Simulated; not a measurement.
**Co3Si8Ni: further runs on a relaxed guess**

This session takes a relaxed cell of Co3Si8Ni and sets out to compute bands, density of states and charges, tighten the relaxation and compute its phonons.

Computed with an electronic-structure code (DFT PBE, scalar-relativistic, plane waves, PAW, unless a step's input says otherwise).

### Step 1. Starting point

The structure is cubic, space group Pm-3m (No. 221). Conventional cell: a = 5.371 Å, b = 5.371 Å, c = 5.371 Å, α = 90.00°, β = 90.00°, γ = 90.00°. Around Co (site symmetry 4/mmm) lie 8 Si at 2.32 Å. Si (site symmetry 3m) is surrounded by 3 Co at 2.32 Å and 1 Ni at 2.35 Å and 6 Si at 2.66 to 2.71 Å. Ni (site symmetry m-3m) has 8 Si at 2.35 Å in its first shell of neighbours.

Structure file:

```
CELL_PARAMETERS angstrom
5.37058 0.00000 0.00000
0.00000 5.37058 0.00000
0.00000 0.00000 5.37058
ATOMIC_POSITIONS crystal
Co 0.50000 0.00000 0.50000
Co 0.50000 0.50000 0.00000
Co 0.00000 0.50000 0.50000
Si 0.74786 0.25214 0.74786
Si 0.25214 0.25214 0.25214
Si 0.74786 0.74786 0.25214
Si 0.25214 0.74786 0.74786
Si 0.25214 0.74786 0.25214
Si 0.74786 0.74786 0.74786
Si 0.25214 0.25214 0.74786
Si 0.74786 0.25214 0.25214
Ni 0.00000 0.00000 0.00000
```

The cell was relaxed beforehand at this level, from a generated guess; it needn't be the stable form of this composition. At a tolerance of 0.05 Å it has space group Pm-3m (No. 221); it has 12.91 Å³/atom, an uncorrected energy of -0.46 eV/atom over the elements.

### Step 2. Bands, states and charges

Input file input.yaml:

```yaml
crystal:
  lattice:
    - [5.3705819, 0.0, 0.0]
    - [0.0, 5.3705819, 0.0]
    - [0.0, 0.0, 5.3705819]
  atoms:
    - { symbol: Co, position: [0.5, 0.0, 0.5] }
    - { symbol: Co, position: [0.5, 0.5, 0.0] }
    - { symbol: Co, position: [0.0, 0.5, 0.5] }
    - { symbol: Si, position: [0.747857, 0.252143, 0.747857] }
    - { symbol: Si, position: [0.252143, 0.252143, 0.252143] }
    - { symbol: Si, position: [0.747857, 0.747857, 0.252143] }
    - { symbol: Si, position: [0.252143, 0.747857, 0.747857] }
    - { symbol: Si, position: [0.252143, 0.747857, 0.252143] }
    - { symbol: Si, position: [0.747857, 0.747857, 0.747857] }
    - { symbol: Si, position: [0.252143, 0.252143, 0.747857] }
    - { symbol: Si, position: [0.747857, 0.252143, 0.252143] }
    - { symbol: Ni, position: [0.0, 0.0, 0.0] }
basis:
  ecutwfc: 420
kpoints:
  mp_grid: { grid: [8, 8, 8] }
  band_path:
    path:
      - [[0.0, 0.0, 0.0], [0.0, 0.5, 0.0], [0.5, 0.5, 0.0], [0.0, 0.0, 0.0], [0.5, 0.5, 0.5], [0.0, 0.5, 0.0]]
      - [[0.5, 0.5, 0.5], [0.5, 0.5, 0.0]]
    npoints: 10
hamiltonian:
  xc: pbe
scf:
  occupations: { method: gaussian, width: 0.1 }
  n_extra_bands: 30
output:
  forces: true
  stress: true
  eigenvalues: true
  populations: true
  dos: { projected: true, de: 0.02, nscf_kmesh: { grid: [10, 10, 10] } }
  bader: false
  write_density: true
  write_potential: true
  elf: true
  volumetric_format: npy
```

The run is started by

```
$ dft run input.yaml --threads 4 --pin off --max-ram 8192MiB --backend cpu --events-out ev --progress --plain --runs-dir out
```

Log:

```text
Warning: RAYON_NUM_THREADS=4 ignored (pool sized by the plan → 4); use --threads N
scf.n_extra_bands = 30 over 51 filled bands (N_el = 101.0): the run solves 81 bands
Engine: dft, aarch64-unknown-linux-gnu
Pseudopotentials: kind: paw
Pseudopotential: Co, paw, valence charge 17, recommended cutoff 420 eV (normal), Co.paw
Pseudopotential: Si, paw, valence charge 4, recommended cutoff 420 eV (normal), Si.paw
Pseudopotential: Ni, paw, valence charge 18, recommended cutoff 420 eV (normal), Ni.paw
Functional definition: PBE
  parameter kappa = 0.804
  parameter beta = 0.06672455060314922
  exchange = pbe_x(kappa = kappa, mu = beta*pi^2/3)
  correlation = pbe_c(beta = beta)
Crystal: 12 atoms, lattice volume = 154.904 Å³
Basis set: ecut = 420 eV, 2969 PW (Γ), exchange–correlation on 72×72×72 points (8 copies of the dense FFT grid, shifted against one another)
Bands: 81, of which v1, the nominal top of the filled ones, is band 51 counted from 1 (50 counted from 0)
Symmetry: 48 space group operations
Space group: Pm-3m (ITA 221), of the structure as read, at distance tolerance 5.4e-5 Å
k-points: 35 of 512
Non-local potential: Co, projectors of the file, l = 0: 3, l = 1: 2, l = 2: 3, l = 3: 1
Non-local potential: Si, projectors of the file, l = 0: 2, l = 1: 2, l = 2: 2
Non-local potential: Ni, projectors of the file, l = 0: 3, l = 1: 2, l = 2: 3, l = 3: 1
PAW form: soft (Blöchl's): semilocal exchange-correlation on the pseudo side does not see the compensation charge
PAW one-centre angular grid: Co, 590 points (default); XC on 64 Gauss nodes
PAW one-centre angular grid: Si, 110 points (default); XC on 64 Gauss nodes
PAW one-centre angular grid: Ni, 590 points (default); XC on 64 Gauss nodes
Initial density: superposition of atomic densities (neutral atoms: chi_scale 0, normalization atom), corrected by the library's trained network
Initial wavefunctions: pseudopotential atomic-orbital guess
Functional: x = pbe(κ = 0.804, μ = 0.2195149727645171), c = pbe(β = 0.06672455060314922)
SCF iter   1: F=—  HF=-26310.246369 eV  |F-HF|=—  |Δ(HF+E_count)|=         —  Δρ=7.29e-3  dr2=7.32e-2  ethr=1.77e-3  ⟨swp⟩=5.7  Hψ=11906  notcnv=0  defer=309
preconditioner: auto → Kerker (q_TF=auto, 2.541 Å⁻¹)  [metal: Δε(μ)=0.030 eV  Ē_g=10.309 eV  σ=0.100 eV  W_gap=0.16  n_scr=32 (ndim 8)  ℏωp=24.8 eV  f_vac=0.003  D(μ)=3.60/eV (n_scr^D=26)]
SCF iter   2: F=—  HF=-26310.240766 eV  |F-HF|=—  |Δ(HF+E_count)|=   5.60e-3  Δρ=4.07e-3  dr2=2.76e-2  ethr=7.25e-5  ⟨swp⟩=1.0  Hψ=3290  notcnv=0  defer=371
SCF iter   3: F=—  HF=-26310.238381 eV  |F-HF|=—  |Δ(HF+E_count)|=   2.39e-3  Δρ=1.61e-3  dr2=2.32e-3  ethr=2.73e-5  ⟨swp⟩=2.0  Hψ=2699  notcnv=0  defer=371
SCF iter   4: F=—  HF=-26310.238419 eV  |F-HF|=—  |Δ(HF+E_count)|=   3.87e-5  Δρ=3.21e-4  dr2=2.48e-4  ethr=2.30e-6  ⟨swp⟩=2.0  Hψ=2655  notcnv=0  defer=371
SCF iter   5: F=—  HF=-26310.238474 eV  |F-HF|=—  |Δ(HF+E_count)|=   5.44e-5  Δρ=1.75e-4  dr2=5.32e-5  ethr=2.46e-7  ⟨swp⟩=2.0  Hψ=3157  notcnv=0  defer=371
SCF iter   6: F=—  HF=-26310.238235 eV  |F-HF|=—  |Δ(HF+E_count)|=   2.39e-4  Δρ=1.13e-4  dr2=1.80e-5  ethr=5.27e-8  ⟨swp⟩=2.0  Hψ=3184  notcnv=0  defer=371
SCF iter   7: F=—  HF=-26310.238239 eV  |F-HF|=—  |Δ(HF+E_count)|=   3.65e-6  Δρ=2.23e-5  dr2=7.88e-7  ethr=1.78e-8  ⟨swp⟩=2.0  Hψ=3017  notcnv=0  defer=371
SCF iter   8: F=-26310.238239 eV  HF=-26310.238239 eV  |F-HF|=1.63e-9  |Δ(HF+E_count)|=   1.02e-7  Δρ=3.39e-6  dr2=2.23e-8  ethr=9.90e-11  ⟨swp⟩=14.8  Hψ=22787  notcnv=0
SCF 1 converged in 8 iterations: F = -26310.238239 eV  dr2 = 2.23e-8
NSCF: frozen V_eff on 62 k-points
NSCF: frozen V_eff on 56 k-points
SCF converged after 8 iterations
Free energy (F): -26310.238239 eV
Harris-Foulkes:  -26310.238239 eV  (|F-HF|=1.63e-9)
Internal energy: -26310.220371 eV  (E = F + TS)
E sigma→0 (E₀):  -26310.229305 eV
Entropy (-TS):   -0.017868 eV (-1.489 meV/atom)
Fermi energy:    12.879269 eV
--- Per-component energies (eV) ---
  E_band       = -1199.477021
  E_kinetic    = 2012.398790
  E_local      = -17197.024279  (includes V_loc(G=0)·N_el)
  E_nonlocal   = 2181.362014
  E_hartree    = 7468.929241
  E_xc         = -1021.462107
  E_vxc        = -1124.178898  (∫ρ·V_xc dr)
  E_paw        = -10274.814432  (= ΣΔE_a)
  E_vpaw       = -2009.882218  (= ΣTr[D̂ρ^β])
  E_aug_tail   = 0.001154  (compensation charges beyond the density's cutoff)
  E_ewald      = -9479.610752
  E_smearing   = -0.017868  (= −TS)
  E_closure    = -0.000000  (closes the sum)
  Σ components = -26310.238239   (vs F -26310.238239, Δ=0.00e0)
--- Forces (eV/Å), atoms counted from 1 ---
  atom   1  Co    -0.00000000    -0.00000000    -0.00000000
  atom   2  Co     0.00000000    -0.00000000     0.00000000
  atom   3  Co     0.00000000     0.00000000     0.00000000
  atom   4  Si     0.00007508    -0.00007508     0.00007508
  atom   5  Si    -0.00007508    -0.00007508    -0.00007508
  atom   6  Si     0.00007508     0.00007508    -0.00007508
  atom   7  Si    -0.00007508     0.00007508     0.00007508
  atom   8  Si    -0.00007508     0.00007508    -0.00007508
  atom   9  Si     0.00007508     0.00007508     0.00007508
  atom  10  Si    -0.00007508    -0.00007508     0.00007508
  atom  11  Si     0.00007508    -0.00007508    -0.00007508
  atom  12  Ni    -0.00000000     0.00000000     0.00000000
  max |Σ_I F_I| component: 6.93e-18 eV/Å
--- Stress (GPa, compression-positive) ---
        0.000390       0.000000       0.000000
        0.000000       0.000390       0.000000
        0.000000       0.000000       0.000390
  P = ⅓ Tr σ = 0.0004 GPa (0.004 kbar)
--- Band table (eV; the first three rows and the last of 35) ---
  k-point 0: bands = ["-91.1431", "-81.9856", "-81.9856", "-81.9856", "-51.5416", "-51.5416", "-51.5416", "-45.3069", "-45.3069", "-45.3069", "-45.2944", "-45.2944", "-45.2944", "-45.2942", "-45.2942", "-45.2942", "-0.3529", "3.7004", "3.7004", "3.7004", "5.4248", "5.6089", "5.6089", "6.2956", "6.2956", "6.2956", "8.5660", "8.5660", "8.5660", "9.0204", "9.0204", "9.0204", "9.1330", "9.1330", "9.1330", "10.1683", "10.1683", "10.3627", "10.3627", "10.3627", "10.7574", "10.8078", "10.8078", "10.8078", "10.8860", "10.8860", "11.2267", "11.2267", "11.4621", "13.4357", "14.0548", "14.0548", "14.0548", "15.4927", "15.5389", "15.5389", "15.9856", "15.9856", "15.9856", "16.0936", "16.0936", "16.0936", "18.3786", "18.3786", "18.3786", "20.8394", "20.8394", "21.2893", "21.2893", "21.2893", "22.1337", "22.1337", "22.1337", "22.3012", "22.3012", "22.3012", "23.1404", "23.5636", "23.5679", "23.5679", "24.7944"]
  k-point 1: bands = ["-91.1431", "-81.9856", "-81.9856", "-81.9856", "-51.5416", "-51.5416", "-51.5416", "-45.3069", "-45.3069", "-45.3069", "-45.2944", "-45.2944", "-45.2944", "-45.2942", "-45.2942", "-45.2942", "-0.2742", "3.1958", "3.7614", "3.7614", "5.5512", "5.6831", "6.0953", "6.0953", "6.1567", "6.3562", "8.4309", "8.5648", "8.5648", "8.6658", "8.7599", "9.0108", "9.0108", "9.2777", "9.2777", "10.1720", "10.2897", "10.3565", "10.4266", "10.4266", "10.8082", "10.8756", "10.8756", "10.8813", "10.9529", "11.0218", "11.2248", "11.3352", "11.4875", "13.5049", "14.0641", "14.1591", "14.1591", "14.9558", "14.9558", "15.5342", "15.7065", "15.7617", "15.7968", "16.1675", "17.2494", "17.2494", "17.6460", "18.4728", "18.4728", "20.2638", "20.2638", "20.8506", "21.2661", "21.6670", "21.8391", "21.8391", "22.1309", "22.2872", "22.9419", "23.0516", "23.0516", "23.4881", "23.5272", "23.5498", "23.8891"]
  k-point 2: bands = ["-91.1431", "-81.9856", "-81.9856", "-81.9856", "-51.5416", "-51.5416", "-51.5416", "-45.3069", "-45.3069", "-45.3069", "-45.2945", "-45.2944", "-45.2944", "-45.2942", "-45.2942", "-45.2942", "-0.0390", "2.3573", "3.9426", "3.9426", "5.6389", "5.6389", "5.7801", "5.9039", "6.5355", "7.2488", "7.9839", "8.0780", "8.0849", "8.5683", "8.5683", "8.9153", "8.9153", "9.6494", "9.6494", "10.1197", "10.3454", "10.3955", "10.5026", "10.5026", "10.8091", "10.8884", "11.1463", "11.1463", "11.1552", "11.1592", "11.2650", "11.6075", "11.6882", "13.6330", "13.9026", "13.9026", "14.0893", "14.6058", "14.6058", "14.8365", "15.5876", "16.3244", "16.4279", "16.7251", "16.7591", "18.4685", "18.4685", "18.8309", "18.8309", "18.8651", "18.8651", "20.8823", "21.1021", "21.1021", "21.2048", "21.6300", "22.1303", "22.1866", "22.2532", "22.3710", "22.9315", "23.4414", "23.5100", "23.9708", "23.9708"]
  k-point 34: bands = ["-91.1431", "-81.9856", "-81.9856", "-81.9856", "-51.5416", "-51.5416", "-51.5416", "-45.3082", "-45.3062", "-45.3062", "-45.2950", "-45.2950", "-45.2950", "-45.2937", "-45.2937", "-45.2937", "2.9353", "2.9409", "2.9409", "2.9409", "3.3919", "3.5526", "3.5526", "3.5526", "8.8885", "8.8885", "8.8885", "9.0435", "9.0435", "9.1713", "9.1713", "9.1713", "10.3253", "10.3253", "10.3253", "10.5402", "10.5590", "10.5590", "10.9756", "10.9756", "10.9756", "11.1604", "11.1604", "11.1604", "12.1446", "12.1446", "12.1654", "12.1654", "12.1654", "12.3541", "12.3541", "12.3541", "15.2211", "15.4875", "15.4875", "15.4875", "15.8247", "15.8247", "15.8247", "15.9217", "15.9217", "16.1554", "16.1554", "16.1554", "16.8900", "16.8900", "16.8900", "16.9318", "22.8933", "22.8933", "22.8933", "22.9291", "22.9291", "23.1348", "23.1348", "23.1348", "23.6241", "23.8282", "23.8282", "23.8282", "24.8906"]
--- Löwdin populations: 12 sites ---
  site symbol       q [e]
     0     Co     16.7045
     1     Co     16.7045
     2     Co     16.7045
     3     Si      3.9946
     4     Si      3.9946
     5     Si      3.9946
     6     Si      3.9946
     7     Si      3.9946
     8     Si      3.9946
     9     Si      3.9946
    10     Si      3.9946
    11     Ni     17.5319
  spilling = 0.013837 (of n_electrons = 101.000000)
```

Wall time 26 s (4 threads of Arm Neoverse V1, shared host); peak memory 0.92 GiB.

By site:

```
atom  Löwdin electrons
 Co1             16.70
 Co2             16.70
 Co3             16.70
 Si4              3.99
 Si5              3.99
 Si6              3.99
 Si7              3.99
 Si8              3.99
 Si9              3.99
Si10              3.99
Si11              3.99
Ni12             17.53
```

The Löwdin counts miss 1.40 of the 101 electrons, which the atomic orbitals do not span, so they are no charges.

From bands.tsv, the levels nearest the Fermi level at the path's corners, in eV from the Fermi level:

```tsv
point	band 47	band 48	band 49	band 50	band 51	band 52	band 53	band 54
Γ	-1.65	-1.65	-1.42	0.56	1.18	1.18	1.18	2.61
X	-0.74	-0.74	-0.58	-0.45	-0.45	-0.45	0.87	1.25
M	-1.23	-1.20	-0.29	0.08	0.12	0.12	1.97	2.15
Γ	-1.65	-1.65	-1.42	0.56	1.18	1.18	1.18	2.61
R	-0.71	-0.71	-0.71	-0.53	-0.53	-0.53	2.34	2.61
X	-0.74	-0.74	-0.58	-0.45	-0.45	-0.45	0.87	1.25
R	-0.71	-0.71	-0.71	-0.53	-0.53	-0.53	2.34	2.61
M	-1.23	-1.20	-0.29	0.08	0.12	0.12	1.97	2.15
```

Counts of states by energy window (eV from the Fermi level), total and by projection:

| from | to | total | Co 3d | Si 3s | Si 3p | Ni 3d |
| --- | --- | --- | --- | --- | --- | --- |
| -8 | -7 | 2.82 | 0.29 | 1.38 | 0.96 | 0.11 |
| -7 | -6 | 3.14 | 0.44 | 0.94 | 1.42 | 0.19 |
| -6 | -5 | 3.55 | 0.54 | 0.45 | 2.10 | 0.29 |
| -5 | -4 | 8.25 | 1.87 | 0.37 | 4.24 | 1.49 |
| -4 | -3 | 8.87 | 2.96 | 0.27 | 3.61 | 1.77 |
| -3 | -2 | 12.33 | 6.02 | 0.17 | 1.86 | 3.78 |
| -2 | -1 | 12.94 | 9.24 | 0.23 | 1.87 | 0.92 |
| -1 | 0 | 6.46 | 2.90 | 0.20 | 2.56 | 0.31 |
| 0 | 1 | 2.21 | 0.61 | 0.25 | 0.96 | 0.11 |
| 1 | 2 | 4.41 | 1.30 | 1.32 | 1.16 | 0.28 |
| 2 | 3 | 4.62 | 0.87 | 1.24 | 1.74 | 0.17 |
| 3 | 4 | 6.98 | 1.02 | 0.69 | 3.49 | 0.21 |
| 4 | 5 | 5.25 | 0.47 | 0.66 | 2.67 | 0.08 |
| 5 | 6 | 6.47 | 0.36 | 0.57 | 3.25 | 0.06 |

Below -8 eV lie 43 or so more states.

Density in a lattice plane of the grid's cell (edges 5.37 and 5.37 Å, at 0.000 of the third edge), which holds Co and Ni.

Values in e/Å³, 12 rows by 12 columns:
```
12.70  3.56  0.50  0.23  0.12  0.06  0.03  0.06  0.12  0.23  0.50  3.56
 0.76  0.50  0.35  0.28  0.20  0.13  0.10  0.13  0.20  0.28  0.35  0.50
 0.21  0.23  0.28  0.33  0.30  0.24  0.23  0.24  0.30  0.33  0.28  0.23
 0.10  0.12  0.20  0.30  0.37  0.49  0.71  0.49  0.37  0.30  0.20  0.12
 0.04  0.06  0.13  0.24  0.49  3.38 10.89  3.38  0.49  0.24  0.13  0.06
-0.02  0.03  0.10  0.23  0.71 10.89 46.84 10.89  0.71  0.23  0.10  0.03
 0.04  0.06  0.13  0.24  0.49  3.38 10.89  3.38  0.49  0.24  0.13  0.06
 0.10  0.12  0.20  0.30  0.37  0.49  0.71  0.49  0.37  0.30  0.20  0.12
 0.21  0.23  0.28  0.33  0.30  0.24  0.23  0.24  0.30  0.33  0.28  0.23
 0.76  0.50  0.35  0.28  0.20  0.13  0.10  0.13  0.20  0.28  0.35  0.50
12.70  3.56  0.50  0.23  0.12  0.06  0.03  0.06  0.12  0.23  0.50  3.56
60.41 12.70  0.76  0.21  0.10  0.04 -0.02  0.04  0.10  0.21  0.76 12.70
```
Columns run along the first of these edges and rows up along the second, over one cell in 12 and 12 even steps from the bottom left corner. Atoms in the plane (fractional): Co at (0.50, 0.50), Ni at (0.00, 0.00).

ELF in the same plane.

Values, 12 rows by 12 columns:
```
0.42 0.28 0.23 0.35 0.20 0.07 0.03 0.07 0.20 0.35 0.23 0.28
0.21 0.23 0.44 0.54 0.41 0.23 0.16 0.23 0.41 0.54 0.44 0.23
0.26 0.35 0.54 0.65 0.58 0.38 0.28 0.38 0.58 0.65 0.54 0.35
0.13 0.20 0.41 0.58 0.47 0.20 0.19 0.20 0.47 0.58 0.41 0.20
0.03 0.07 0.23 0.38 0.20 0.35 0.68 0.35 0.20 0.38 0.23 0.07
0.01 0.03 0.16 0.28 0.19 0.68 0.98 0.68 0.19 0.28 0.16 0.03
0.03 0.07 0.23 0.38 0.20 0.35 0.68 0.35 0.20 0.38 0.23 0.07
0.13 0.20 0.41 0.58 0.47 0.20 0.19 0.20 0.47 0.58 0.41 0.20
0.26 0.35 0.54 0.65 0.58 0.38 0.28 0.38 0.58 0.65 0.54 0.35
0.21 0.23 0.44 0.54 0.41 0.23 0.16 0.23 0.41 0.54 0.44 0.23
0.42 0.28 0.23 0.35 0.20 0.07 0.03 0.07 0.20 0.35 0.23 0.28
0.74 0.42 0.21 0.26 0.13 0.03 0.01 0.03 0.13 0.26 0.21 0.42
```
Columns run along the first of these edges and rows up along the second, over one cell in 12 and 12 even steps from the bottom left corner. Atoms in the plane (fractional): Co at (0.50, 0.50), Ni at (0.00, 0.00).

Both are smooth fields of the valence electrons: close to the nuclei they are not physical.

The highest ELF values outside the cores: 0.76 on the Si–Co line, 0.8 Å from Si; 0.74 on the Si–Ni line, 0.9 Å from Si.

### Step 3. Changing settings: ecutwfc 18.4 Ry, pseudopotentials.kind paw, pseudopotentials.source jth

Changes to input.yaml since step 2:

```diff
@@ -19,25 +19,13 @@
 basis:
-  ecutwfc: 420
+  ecutwfc: "18.4 Ry"
 kpoints:
   mp_grid: { grid: [8, 8, 8] }
-  band_path:
-    path:
-      - [[0.0, 0.0, 0.0], [0.0, 0.5, 0.0], [0.5, 0.5, 0.0], [0.0, 0.0, 0.0], [0.5, 0.5, 0.5], [0.0, 0.5, 0.0]]
-      - [[0.5, 0.5, 0.5], [0.5, 0.5, 0.0]]
-    npoints: 10
 hamiltonian:
   xc: pbe
+  pseudopotentials: { kind: paw, source: jth }
 scf:
   occupations: { method: gaussian, width: 0.1 }
-  n_extra_bands: 30
 output:
   forces: true
+  eigenvalues: true
   stress: true
-  eigenvalues: true
-  populations: true
-  dos: { projected: true, de: 0.02, nscf_kmesh: { grid: [10, 10, 10] } }
-  bader: false
-  write_density: true
-  write_potential: true
-  elf: true
-  volumetric_format: npy
```

The run is started by

```
$ dft run input.yaml --threads 4 --pin off --max-ram 8192MiB --backend cpu --events-out ev --progress --plain --runs-dir out
```

Log, cut to the lines that bear on the results:

```text
Warning: basis.ecutwfc = 250.34475346308957 eV is below the records' recommended 2400 eV, and the density's cutoff is lower with it unless basis.ecutrho_ratio is high enough to keep the records' density cutoff: compare with a run at a higher cutoff
Warning: <dir> the checks of this Co dataset prove no rule for summing its radial tables, as where they were carried onto another mesh than they were made on, and Gregory's rule is taken, under which a leading mesh point left out moves its sums only by what lay on the interval it spanned. [...]
Warning: <dir> the checks of this Si dataset prove no rule for summing its radial tables, as where they were carried onto another mesh than they were made on, and Gregory's rule is taken, under which a leading mesh point left out moves its sums only by what lay on the interval it spanned. [...]
Warning: <dir> the checks of this Ni dataset prove no rule for summing its radial tables, as where they were carried onto another mesh than they were made on, and Gregory's rule is taken, under which a leading mesh point left out moves its sums only by what lay on the interval it spanned. [...]
Warning: RAYON_NUM_THREADS=4 ignored (pool sized by the plan → 4); use --threads N
[...]
SCF iter  16: F=-26092.669059 eV  HF=-26092.669059 eV  |F-HF|=1.21e-8  |Δ(HF+E_count)|=   1.56e-8  Δρ=2.42e-6  dr2=1.34e-8  ethr=9.90e-11  ⟨swp⟩=16.1  Hψ=12121  notcnv=0
[...]
SCF converged after 16 iterations
Free energy (F): -26092.669059 eV
[...]
E sigma→0 (E₀):  -26092.660575 eV
Entropy (-TS):   -0.016969 eV (-1.414 meV/atom)
Fermi energy:    13.252707 eV
[...]
--- Forces (eV/Å), atoms counted from 1 ---
  atom   1  Co     0.00000000    -0.00000000     0.00000000
  atom   2  Co     0.00000000    -0.00000000    -0.00000000
  atom   3  Co     0.00000000     0.00000000     0.00000000
  atom   4  Si     0.33104571    -0.33104571     0.33104571
  atom   5  Si    -0.33104571    -0.33104571    -0.33104571
  atom   6  Si     0.33104571     0.33104571    -0.33104571
  atom   7  Si    -0.33104571     0.33104571     0.33104571
  atom   8  Si    -0.33104571     0.33104571    -0.33104571
[...]
--- Stress (GPa, compression-positive) ---
        3.574288       0.000000       0.000000
        0.000000       3.574288       0.000000
        0.000000       0.000000       3.574288
  P = ⅓ Tr σ = 3.5743 GPa (35.743 kbar)
--- Band table (eV; the first three rows and the last of 35) ---
[...]
```

Wall time 5 s (4 threads of Arm Neoverse V1, shared host); peak memory 0.46 GiB.

```
    run     ending   energy change  pressure (GPa)  gap (eV)  force (eV/Å)  cycles  time
 step 2  converged               -             0.0      0.00          0.00       8  26 s
variant  converged  not comparable             3.6      0.00          0.57      16   5 s
```

Total energies don't compare across a change of potentials; the pressure goes from 0.0 to 3.6 GPa and the largest force goes from 0.00 to 0.57 eV/Å. The cutoff changed too. The cutoff is under what these potentials recommend, as the log warns, so basis error is mixed in.

(Continued in part 2 of 3.)
